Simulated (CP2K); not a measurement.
# CH3FSSi (SMILES FC1[SiH2]S1): GFN0-xTB, part 2 of 2

CP2K 2026.2. Earlier steps stand in the parts before.

### 3 The distorted shape

The input, gas.inp:

```
&GLOBAL
  PROJECT_NAME gas
  RUN_TYPE ENERGY_FORCE
  PRINT_LEVEL MEDIUM
&END GLOBAL
&FORCE_EVAL
  METHOD QS
  &DFT
    # Quickstep
    &QS
      METHOD XTB
      EPS_DEFAULT 1.0E-10
      &XTB
        GFN_TYPE 0
        CHECK_ATOMIC_CHARGES F
      &END XTB
    &END QS
    &POISSON
      PERIODIC NONE
      POISSON_SOLVER ANALYTIC
    &END POISSON
    # SCF settings
    &SCF
      SCF_GUESS ATOMIC
      EPS_SCF 1.0E-07
      MAX_SCF 150
      ADDED_MOS 8
      &DIAGONALIZATION
        ALGORITHM STANDARD
      &END DIAGONALIZATION
      &MIXING
        METHOD DIRECT_P_MIXING
        ALPHA 0.4
      &END MIXING
      &SMEAR ON
        METHOD FERMI_DIRAC
        ELECTRONIC_TEMPERATURE [K] 300
      &END SMEAR
    &END SCF
    &PRINT
      &MOMENTS
        PERIODIC F
        REFERENCE COM
        MAX_MOMENT 1
      &END MOMENTS
      &MO ON
        ENERGIES T
        OCCUPATION_NUMBERS T
        NDIGITS 6
        &EACH
          QS_SCF 0
        &END EACH
        ADD_LAST NUMERIC
      &END MO
      &HIRSHFELD OFF
      &END HIRSHFELD
    &END PRINT
  &END DFT
  # atoms, cell and kinds
  &SUBSYS
    &CELL
      ABC 12.6 10.6 11.1
      PERIODIC NONE
    &END CELL
    &COORD
      F     -2.603043    -0.322554     0.789772
      C     -1.507143    -0.281554    -0.024028
      Si     0.189057    -0.451254     0.709172
      S     -0.779443    -1.922954    -0.423828
      H     -1.725743     0.310146    -0.908828
      H      0.283457    -0.637554     2.171372
      H      2.039800     0.683800    -0.235000
    &END COORD
    &TOPOLOGY
      &CENTER_COORDINATES
      &END CENTER_COORDINATES
    &END TOPOLOGY
  &END SUBSYS
  # extra output
  &PRINT
    &FORCES ON
    &END FORCES
  &END PRINT
&END FORCE_EVAL
```

Run with:

```sh
$ OMP_NUM_THREADS=1 cp2k.psmp -i gas.inp > gas.out 2>&1
```

The program printed:

```text
CP2K| version string:                                       CP2K version 2026.2
 CP2K| Input file name                                                   gas.inp

 GLOBAL| Basis set file name                                           BASIS_SET
 GLOBAL| Potential file name                                           POTENTIAL
 GLOBAL| Coordinate file name                                      __STD_INPUT__
 GLOBAL| Method name                                                        CP2K
 GLOBAL| Project name                                                        gas
 GLOBAL| Run type                                                   ENERGY_FORCE
 GLOBAL| FFT library                                                       FFTW3
 GLOBAL| Diagonalization library                                       ScaLAPACK
 GLOBAL| Global print level                                               MEDIUM
 GLOBAL| Total number of message passing processes                             1
 GLOBAL| Number of threads for this process                                    1
 GLOBAL| CPU model name                          Intel(R) Xeon(R) Platinum 8488C

 CELL| Volume [angstrom^3]:                                          1482.516000
 CELL| Vector a [angstrom]:      12.600     0.000     0.000   |a| =    12.600000
 CELL| Vector b [angstrom]:       0.000    10.600     0.000   |b| =    10.600000
 CELL| Vector c [angstrom]:       0.000     0.000    11.100   |c| =    11.100000
 CELL| Angle (b,c), alpha [degree]:                                    90.000000
 CELL| Angle (a,c), beta  [degree]:                                    90.000000
 CELL| Angle (a,b), gamma [degree]:                                    90.000000
 CELL| Numerically orthorhombic:                                             YES
 CELL| Periodicity                                                          NONE

 GENERATE|  Preliminary Number of Bonds generated:                             0
 GENERATE|  Achieved consistency in connectivity generation.

 xTB| Parameter file                                             xTB0_parameters
 xTB| Basis expansion STO-NG                                                   6
 xTB| Basis expansion STO-NG for Hydrogen                                      4
 xTB| Repulsive pair potential accuracy                               0.1000E-09
 xTB| Repulsive enhancement factor                                     -0.090000
 xTB| Halogen interaction potential                                            T
 xTB| Halogen interaction potential cutoff radius                         20.000
 xTB| Nonbonded interactions                                                   F
 xTB| vdW potential type:                                                  DFTD4
 xTB| D4 Dispersion: Parameter                                         dftd3.dat
 xTB| Huckel constants ks kp kd                        2.000     2.487     2.270
 xTB| Huckel constants ksp k2sh                                  2.243     1.124
 xTB| Mataga-Nishimoto exponent                                            2.000
 xTB| Repulsion potential exponent                                         1.500
 xTB| Coordination number scaling kcn(s) kcn(p) kc     0.006    -0.003    -0.005
 xTB| Electronegativity scaling                                            0.000
 xTB| Halogen potential scaling kxr kx2                          1.300     0.440
 xTB| SCC mixer:                                                       NONE
 xTB| tblite accuracy:                                                 1.000E+00
 xTB| tblite SCC mixer damping:                                            0.400
 xTB| tblite SCC mixer iterations:                                           250
 xTB| tblite SCC mixer memory:                                               250
 xTB| tblite SCC mixer solver:                                         GVD
 xTB| tblite SCC mixer omega0:                                         1.000E-02
 xTB| tblite SCC mixer min weight:                                     1.000E+00
 xTB| tblite SCC mixer max weight:                                     1.000E+05
 xTB| tblite SCC mixer weight factor:                                  1.000E-02

 vdW POTENTIAL|                                                   Pair Potential
 vdW POTENTIAL|          DFT-D4(Version 4.0)
 vdW POTENTIAL|          see
 vdW POTENTIAL|          E. Caldeweyher et al, PCCP 22: 8499 (2020)
 vdW POTENTIAL|          E. Caldeweyher et al, JCP 150: 154122 (2019)
 vdW POTENTIAL|          E. Caldeweyher et al, JCP 147: 034112 (2017)

 ATOMIC KIND INFORMATION

  1. Atomic kind: F                                     Number of atoms:       1

     Orbital Basis Set                                           Fluorine_STO-6G

       Number of orbital shell sets:                                           2
       Number of orbital shells:                                               2
       Number of primitive Cartesian functions:                               12
       Number of Cartesian basis functions:                                    4
       Number of spherical basis functions:                                    4
       Norm type:                                                              2

     AE Potential information for                                       Fluorine
       Gaussian exponent of the core charge distribution:               3.858025
       Electronic configuration (s p d ...):                       2   5   0   0

  2. Atomic kind: C                                     Number of atoms:       1

     Orbital Basis Set                                             Carbon_STO-6G

       Number of orbital shell sets:                                           2
       Number of orbital shells:                                               2
       Number of primitive Cartesian functions:                               12
       Number of Cartesian basis functions:                                    4
       Number of spherical basis functions:                                    4
       Norm type:                                                              2

     AE Potential information for                                         Carbon
       Gaussian exponent of the core charge distribution:               3.373250
       Electronic configuration (s p d ...):                       2   2   0   0

  3. Atomic kind: Si                                    Number of atoms:       1

     Orbital Basis Set                                            Silicon_STO-6G

       Number of orbital shell sets:                                           3
       Number of orbital shells:                                               3
       Number of primitive Cartesian functions:                               18
       Number of Cartesian basis functions:                                   10
       Number of spherical basis functions:                                    9
       Norm type:                                                              2

     AE Potential information for                                        Silicon
       Gaussian exponent of the core charge distribution:               1.623245
       Electronic configuration (s p d ...):                       2   2   0   0

  4. Atomic kind: S                                     Number of atoms:       1

     Orbital Basis Set                                             Sulfur_STO-6G

       Number of orbital shell sets:                                           3
       Number of orbital shells:                                               3
       Number of primitive Cartesian functions:                               18
       Number of Cartesian basis functions:                                   10
       Number of spherical basis functions:                                    9
       Norm type:                                                              2

     AE Potential information for                                         Sulfur
       Gaussian exponent of the core charge distribution:               1.922338
       Electronic configuration (s p d ...):                       2   4   0   0

  5. Atomic kind: H                                     Number of atoms:       3

     Orbital Basis Set                                           Hydrogen_STO-4G

       Number of orbital shell sets:                                           2
       Number of orbital shells:                                               2
       Number of primitive Cartesian functions:                               16
       Number of Cartesian basis functions:                                    2
       Number of spherical basis functions:                                    2
       Norm type:                                                              2

     AE Potential information for                                       Hydrogen
       Gaussian exponent of the core charge distribution:              12.500000
       Electronic configuration (s p d ...):                       1   0   0   0

 MOLECULE KIND INFORMATION

 All atoms are their own molecule, skipping detailed information

 TOTAL NUMBERS AND MAXIMUM NUMBERS

  Total number of            - Atomic kinds:                                   5
                             - Atoms:                                          7
                             - Shell sets:                                    16
                             - Shells:                                        16
                             - Primitive Cartesian functions:                108
                             - Cartesian basis functions:                     34
                             - Spherical basis functions:                     32

  Maximum angular momentum of the orbital basis functions:                     2

 MODULE QUICKSTEP: ATOMIC COORDINATES IN ANGSTROM

   Atom Kind Element         X             Y             Z       Z(eff)     Mass
      1    1 F     9      3.978579      5.597023      5.708500   7.0000  18.9984
      2    2 C     6      5.074478      5.638023      4.894700   4.0000  12.0107
      3    3 Si   14      6.770678      5.468323      5.627900   4.0000  28.0855
      4    4 S    16      5.802178      3.996623      4.494900   6.0000  32.0650
      5    5 H     1      4.855879      6.229723      4.009900   1.0000   1.0079
      6    5 H     1      6.865079      5.282023      7.090100   1.0000   1.0079
      7    5 H     1      8.621422      6.603377      4.683728   1.0000   1.0079

                        added MOs                                         8    0
                        --------------------------------------------------------
                        Smear method:                                FERMI_DIRAC
                        Electronic temperature [K]:                        300.0
                        Electronic temperature [a.u.]:                  9.50E-04
                        Accuracy threshold:                             1.00E-10
                        --------------------------------------------------------
                        No outer SCF

 PW_GRID| Information for grid number                                          1
 PW_GRID| Cutoff [a.u.]                                                      1.0
 PW_GRID| spherical cutoff:                                                   NO
 PW_GRID|   Bounds   1             -6       5                Points:          12
 PW_GRID|   Bounds   2             -4       4                Points:           9
 PW_GRID|   Bounds   3             -4       4                Points:           9
 PW_GRID| Volume element (a.u.^3)   10.29         Volume (a.u.^3)     10004.5140
 PW_GRID| Grid span                                                    FULLSPACE

 POISSON| Solver                                                        ANALYTIC
 POISSON| Periodicity                                                       NONE

 EEQ| Molecular solver time[s]                                             0.000

 Extrapolation method: initial_guess

 Number of electrons:                                                         24
 Number of occupied orbitals:                                                 12
 Number of molecular orbitals:                                                20

 Number of orbital functions:                                                 32
 Number of independent orbital functions:                                     32

 MO| EIGENVALUES AND OCCUPATION NUMBERS
 MO|
 MO|  Index      Eigenvalue [a.u.]        Eigenvalue [eV]             Occupation
 MO|      1              -0.814688             -22.168789               2.000000
 MO|      2              -0.745109             -20.275434               2.000000
 MO|      3              -0.592275             -16.116634               2.000000
[... 16 lines of this table left out ...]
 MO|     20              -0.078441              -2.134491               0.000000
 MO| Sum:                                                              24.000000
 MO| E(Fermi):           -0.340643 a.u.         -9.269371 eV
 MO| Band gap:            0.084238 a.u.          2.292222 eV

 Diagonalization                       Time:      0.00            -12.6351994802
  Core Hamiltonian energy:                                    -12.63836197183332
  Repulsive potential energy:                                   0.06511149420303
  SRB Correction energy:                                       -0.01269511742916
  Charge equilibration energy:                                 -0.05987244738194
  Dispersion energy:                                           -0.00207655516766
  Electronic entropic energy:                                  -0.00000000000000
  Fermi energy:                                                -0.34064313927882

  Total energy:                                               -12.63519948017989

 MULLIKEN POPULATION ANALYSIS

  # Atom   Element   Kind        Atomic population                    Net charge
       1     F          1                 7.274597                     -0.274597
       2     C          2                 3.714942                      0.285058
       3     Si         3                 2.767076                      1.232924
       4     S          4                 6.409450                     -0.409450
       5     H          5                 1.039942                     -0.039942
       6     H          5                 1.160032                     -0.160032
       7     H          5                 1.633960                     -0.633960
 # Total charge                          24.000000                     -0.000000

 TB_DIPOLE| Dipole type                                             non-periodic
 TB_DIPOLE| Ref. Point [Bohr]      10.69916341       9.51133659       9.73804735
 TB_DIPOLE| Moment [a.u.]          -0.81670633      -0.19758012       1.25093055
 TB_DIPOLE| Moment [Debye]         -2.07586023      -0.50219853       3.17954800
 TB_DIPOLE| Derivative [a.u.]       0.00000000       0.00000000       0.00000000

 MO| EIGENVALUES AND OCCUPATION NUMBERS
 MO|
 MO|  Index      Eigenvalue [a.u.]        Eigenvalue [eV]             Occupation
 MO|      1              -0.814688             -22.168789               2.000000
 MO|      2              -0.745109             -20.275434               2.000000
 MO|      3              -0.592275             -16.116634               2.000000
[... 16 lines of this table left out ...]
 MO|     20              -0.078441              -2.134491               0.000000
 MO| Sum:                                                              24.000000
 MO| E(Fermi):           -0.340643 a.u.         -9.269371 eV
 MO| Band gap:            0.084238 a.u.          2.292222 eV

 EEQ| Molecular solver time[s]                                             0.000
 EEQ| Molecular solver time[s]                                             0.000

 ENERGY| Total FORCE_EVAL ( QS ) energy [hartree]            -12.635199480179894

 FORCES| Atomic forces [hartree/bohr]
 FORCES|   Atom     x               y               z               |f|
 FORCES|      1  7.13123073E-03 -1.89344122E-04 -7.96754262E-03   1.06944863E-02
 FORCES|      2 -4.14716269E-03  1.42898694E-02  8.75799081E-03   1.72656228E-02
 FORCES|      3  5.66756009E-03 -2.57301972E-03  8.36644387E-03   1.04278018E-02
[... 4 lines of this table left out ...]
 FORCES| Sum    -1.04083409E-16 -1.56125113E-17  3.12250226E-17
 FORCES| Total atomic force                                       1.09782095E-16

 MEMORY| Estimated peak process memory [MiB]                                 189

 -------------------------------------------------------------------------------
 ----                             MULTIGRID INFO                            ----
 -------------------------------------------------------------------------------
 total grid count     :          5852              cutoff [a.u.]            1.00

 -------------------------------------------------------------------------------
 -                                                                             -
 -                                T I M I N G                                  -
 -                                                                             -
 -------------------------------------------------------------------------------
 SUBROUTINE                       CALLS  ASD         SELF TIME        TOTAL TIME
                                MAXIMUM       AVERAGE  MAXIMUM  AVERAGE  MAXIMUM
 CP2K                                 1  1.0    0.005    0.005    0.031    0.031
 qs_forces                            1  2.0    0.000    0.000    0.015    0.015
 qs_energies                          1  3.0    0.000    0.000    0.013    0.013
 qs_init_subsys                       1  2.0    0.002    0.002    0.011    0.011
 build_gfn0_xtb_matrices              2  4.0    0.008    0.008    0.009    0.009
 qs_energies_init_hamiltonians        1  4.0    0.000    0.000    0.008    0.008
 parser_read_line                  1000  3.0    0.000    0.000    0.004    0.004
 parser_read_line_low                 5  4.0    0.004    0.004    0.004    0.004
 cp_dbcsr_plus_fm_fm_t                3  7.0    0.000    0.000    0.002    0.002
 init_scf_run                         1  4.0    0.000    0.000    0.002    0.002
 qs_env_setup                         1  3.0    0.000    0.000    0.002    0.002
 qs_env_rebuild_pw_env                3  3.7    0.000    0.000    0.002    0.002
 pw_env_rebuild                       1  5.0    0.000    0.000    0.002    0.002
 do_nonscf                            1  4.0    0.000    0.000    0.002    0.002
 dbcsr_multiply_generic               3  8.0    0.000    0.000    0.002    0.002
 -------------------------------------------------------------------------------

 -------------------------------------------------------------------------------
```

Wall time 1.1 s (1 thread of Intel Xeon Platinum 8488C (Sapphire Rapids), shared host); peak memory 0.19 GiB.

### 4 Outcome

The summary covers parts 1 to 2.

At GFN0-xTB:

| quantity | value |
| --- | --- |
| first shape: total energy | -12.70080 Eh |
| first shape: dipole moment (from atomic charges alone) | 4.08 D |
| first shape: HOMO energy | -10.64 eV |
| first shape: LUMO energy | -7.07 eV |
| first shape: HOMO–LUMO gap | 3.56 eV |
| first shape: dispersion energy | -4.90 kJ/mol |
| first shape: largest force on an atom | 0.797 eV/Å |
| distorted shape: total energy | -12.63520 Eh |
| distorted shape: dipole moment (from atomic charges alone) | 3.83 D |
| distorted shape: HOMO energy | -10.67 eV |
| distorted shape: LUMO energy | -8.37 eV |
| distorted shape: HOMO–LUMO gap | 2.29 eV |
| distorted shape: dispersion energy | -5.45 kJ/mol |
| distorted shape: largest force on an atom | 1.543 eV/Å |
| energy change with the Si3–H7 bond stretched from 1.480 to 2.368 Å | 1.785 eV |

One bond (distorted shape) is far stretched, which a spin-restricted single reference describes badly. With the Si3–H7 bond stretched from 1.480 to 2.368 Å the energy rises by 1.78 eV (172 kJ/mol). The first shape isn't relaxed at this level, so the change isn't measured from a minimum. A restricted reference can't describe the breaking bond well at this length. The largest force (first shape) is 0.80 eV/Å: the shape isn't a stationary point for this species at this level. The dipole (first shape) comes from point charges on the atoms alone, without atomic dipoles, so it is partial. The dipole (distorted shape) comes from point charges on the atoms alone, without atomic dipoles, so it is partial.
